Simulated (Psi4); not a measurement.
# Si3NH9 (trisilylamine): PBE0/cc-pVDZ

Aim: the vertical ionisation energy of Si3NH9 (trisilylamine) at PBE0/cc-pVDZ, from 2 runs. 

Program for the calculation: Psi4 1.11.

4 further runs of the same task are left out: 4 set aside as unsound or not needed. Runs told in other sessions of the task aren't counted.

**1. The structure to begin with**

Si3NH9 has 13 atoms, charge 0, and is taken as a singlet. As SMILES, `[SiH3]N([SiH3])[SiH3]`. Geometry: relaxed at PBE0-D4/def2-TZVP.

Bond lengths: Si1–N2 1.735 Å, N2–Si3 1.735 Å, N2–Si4 1.735 Å, Si1–H5 1.488 Å, Si1–H6 1.487 Å, Si1–H7 1.487 Å, Si3–H8 1.487 Å, Si3–H9 1.487 Å, Si3–H10 1.488 Å, Si4–H11 1.487 Å, Si4–H12 1.488 Å, Si4–H13 1.487 Å. Some angles: Si1–N2–Si3 120.0°, Si1–N2–Si4 120.0°, Si3–N2–Si4 120.0°, N2–Si1–H5 107.2°, N2–Si1–H6 111.4°, N2–Si1–H7 111.4°, N2–Si3–H8 111.4°, N2–Si3–H9 111.4°, N2–Si3–H10 107.2°, N2–Si4–H11 111.4°.

**2. A single-point energy at PBE0/cc-pVDZ**

File h9nsi3.inp:

```
memory 1600 MB

molecule {
  Si    -0.98161824     2.72258512    -1.54173306
  N     -0.00130391    -0.00017008     0.00066140
  Si     1.48317045     0.21176271     2.91694345
  Si    -0.50189236    -2.93457460    -1.37471906
  H     -2.16961346     1.92614115    -3.96220766
  H     -2.85868320     4.14930945    -0.01358713
  H      1.18268510     4.42859207    -2.08888436
  H      0.03811578    -1.14834877     4.90593689
  H      4.07825574    -0.86139386     2.82865545
  H      1.63038011     2.94013039     3.57951923
  H     -3.23857484    -3.42707502    -1.77689058
  H      0.53972468    -4.86625264     0.38257505
  H      0.79933525    -3.14070592    -3.85630741
  units au
  symmetry c1
}

set basis cc-pVDZ
set puream true
set scf_type pk
set dft_radial_points 99
set dft_spherical_points 590

e, wfn = energy("pbe0", return_wfn=True)
print_variables()
```

Launch:

```
$ psi4 h9nsi3.inp h9nsi3.out -n 1
```

h9nsi3.out:

```text
[...]
  Running in c1 symmetry.
[...]
  Nuclear repulsion =  292.486262596805659
[...]
  Multiplicity = 1
[...]
  Nalpha       = 29
  Nbeta        = 29
[...]
    Number of basis functions: 113
[...]
   @RKS iter   1:  -927.98806776487868   -2.02339e-01   6.24175e-03 ADIIS/DIIS
[...]
   @RKS iter   7:  -928.22255671339587   -8.22118e-08   2.42826e-07 DIIS
[...]
    Orbital Energies [Eh]
    ---------------------
    Doubly Occupied:
       1A    -66.283522     2A    -66.283518     3A    -66.283511
       4A    -14.379436     5A     -5.352877     6A     -5.352871
       7A     -5.352858     8A     -3.687726     9A     -3.687712
      10A     -3.687707    11A     -3.686248    12A     -3.686242
      13A     -3.686232    14A     -3.685729    15A     -3.685724
      16A     -3.685720    17A     -0.872113    18A     -0.579413
      19A     -0.579406    20A     -0.514209    21A     -0.419291
      22A     -0.419283    23A     -0.407558    24A     -0.357018
      25A     -0.356993    26A     -0.352178    27A     -0.352168
      28A     -0.343756    29A     -0.274596
[...]
  @RKS Final Energy:  -928.22255671339587
   => Energetics <=
    Nuclear Repulsion Energy =            292.4862625968056591
    One-Electron Energy =               -1865.8885728415295944
    Two-Electron Energy =                 700.1071962406264220
    DFT Exchange-Correlation Energy =     -54.9274427092982833
    Empirical Dispersion Energy =           0.0000000000000000
    VV10 Nonlocal Energy =                  0.0000000000000000
    Total Energy =                       -928.2225567133958748
[...]
 Multipole Moments:
 ------------------------------------------------------------------------------------
     Multipole            Electronic (a.u.)      Nuclear  (a.u.)        Total (a.u.)
 ------------------------------------------------------------------------------------
 L = 1.  Multiply by 2.5417464519 to convert [e a0] to [Debye]
 Dipole X            :         -0.0016683            0.0019030            0.0002347
 Dipole Y            :         -0.0006501            0.0005445           -0.0001056
 Dipole Z            :          0.0017491           -0.0015026            0.0002465
 Magnitude           :                                                    0.0003563
[...]
```

Wall time 65 s (1 thread of Intel Xeon at 2.60GHz (Ice Lake), shared host); peak memory 0.77 GiB.

**3. The doublet cation**

File job.in:

```
memory 1600 MB

molecule {
  1 2
  Si    -0.98161824     2.72258512    -1.54173306
  N     -0.00130391    -0.00017008     0.00066140
  Si     1.48317045     0.21176271     2.91694345
  Si    -0.50189236    -2.93457460    -1.37471906
  H     -2.16961346     1.92614115    -3.96220766
  H     -2.85868320     4.14930945    -0.01358713
  H      1.18268510     4.42859207    -2.08888436
  H      0.03811578    -1.14834877     4.90593689
  H      4.07825574    -0.86139386     2.82865545
  H      1.63038011     2.94013039     3.57951923
  H     -3.23857484    -3.42707502    -1.77689058
  H      0.53972468    -4.86625264     0.38257505
  H      0.79933525    -3.14070592    -3.85630741
  units au
  symmetry c1
}

set basis cc-pVDZ
set reference uks
set puream true
set scf_type pk
set dft_radial_points 99
set dft_spherical_points 590
set maxiter 100

energy('pbe0')
print_variables()
```

Launch:

```
$ psi4 -n 1 job.in job.out
```

job.out:

```text
[...]
  Running in c1 symmetry.
[...]
  Nuclear repulsion =  292.486262596805659
[...]
  Multiplicity = 2
[...]
  Nalpha       = 29
  Nbeta        = 28
[...]
    Number of basis functions: 113
[...]
   @UKS iter   1:  -927.74120643416802    4.45220e-02   4.81450e-03 DIIS/ADIIS
[...]
   @UKS iter   9:  -927.88179482563760   -3.28239e-08   3.82247e-07 DIIS
[...]
   @S^2 Observed:                7.580418379E-01
[...]
    Orbital Energies [Eh]
    ---------------------
    Alpha Occupied:
       1A    -66.476665     2A    -66.476664     3A    -66.476664
       4A    -14.664563     5A     -5.549089     6A     -5.549086
       7A     -5.549073     8A     -3.884854     9A     -3.884841
      10A     -3.884839    11A     -3.881470    12A     -3.881464
      13A     -3.881462    14A     -3.881142    15A     -3.881139
      16A     -3.881129    17A     -1.143213    18A     -0.796253
      19A     -0.796240    20A     -0.710237    21A     -0.655994
      22A     -0.635196    23A     -0.635184    24A     -0.553356
      25A     -0.553344    26A     -0.545458    27A     -0.545440
      28A     -0.526833    29A     -0.517423
    Alpha Virtual:
[...]
  @UKS Final Energy:  -927.88179482563760
   => Energetics <=
    Nuclear Repulsion Energy =            292.4862625968056591
    One-Electron Energy =               -1854.0842925841207034
    Two-Electron Energy =                 688.4024039596105240
    DFT Exchange-Correlation Energy =     -54.6861687979332416
    Empirical Dispersion Energy =           0.0000000000000000
    VV10 Nonlocal Energy =                  0.0000000000000000
    Total Energy =                       -927.8817948256375985
  UHF NO Occupations:
  HONO-2 :   27  A 1.9995224
  HONO-1 :   28  A 1.9979467
[...]
 Multipole Moments:
 ------------------------------------------------------------------------------------
     Multipole            Electronic (a.u.)      Nuclear  (a.u.)        Total (a.u.)
 ------------------------------------------------------------------------------------
 L = 1.  Multiply by 2.5417464519 to convert [e a0] to [Debye]
 Dipole X            :         -0.0017050            0.0019030            0.0001980
 Dipole Y            :         -0.0008057            0.0005445           -0.0002612
 Dipole Z            :          0.0014135           -0.0015026           -0.0000892
 Magnitude           :                                                    0.0003396
[...]
```

Wall time 93 s (1 thread of Intel Xeon at 2.60GHz (Ice Lake), shared host); peak memory 0.77 GiB.

**4. What came out**

Level: PBE0/cc-pVDZ.

```
                                          quantity          value
                      singlet Si3NH9: total energy  -928.22256 Eh
                     singlet Si3NH9: dipole moment         0.00 D
                       singlet Si3NH9: HOMO energy       -7.47 eV
                       singlet Si3NH9: LUMO energy       -0.03 eV
                     singlet Si3NH9: HOMO–LUMO gap        7.44 eV
                      doublet cation: total energy  -927.88179 Eh
doublet cation: HOMO energy (highest over α and β)      -14.08 eV
 doublet cation: LUMO energy (lowest over α and β)      -11.06 eV
                              doublet cation: ⟨S²⟩          0.758
vertical ionisation energy (to the doublet cation)       9.273 eV
```

In words: Removing an electron at fixed nuclei costs 9.27 eV (214 kcal/mol). The negative HOMO energy of the first species, 7.47 eV, lies 1.80 eV below that difference.
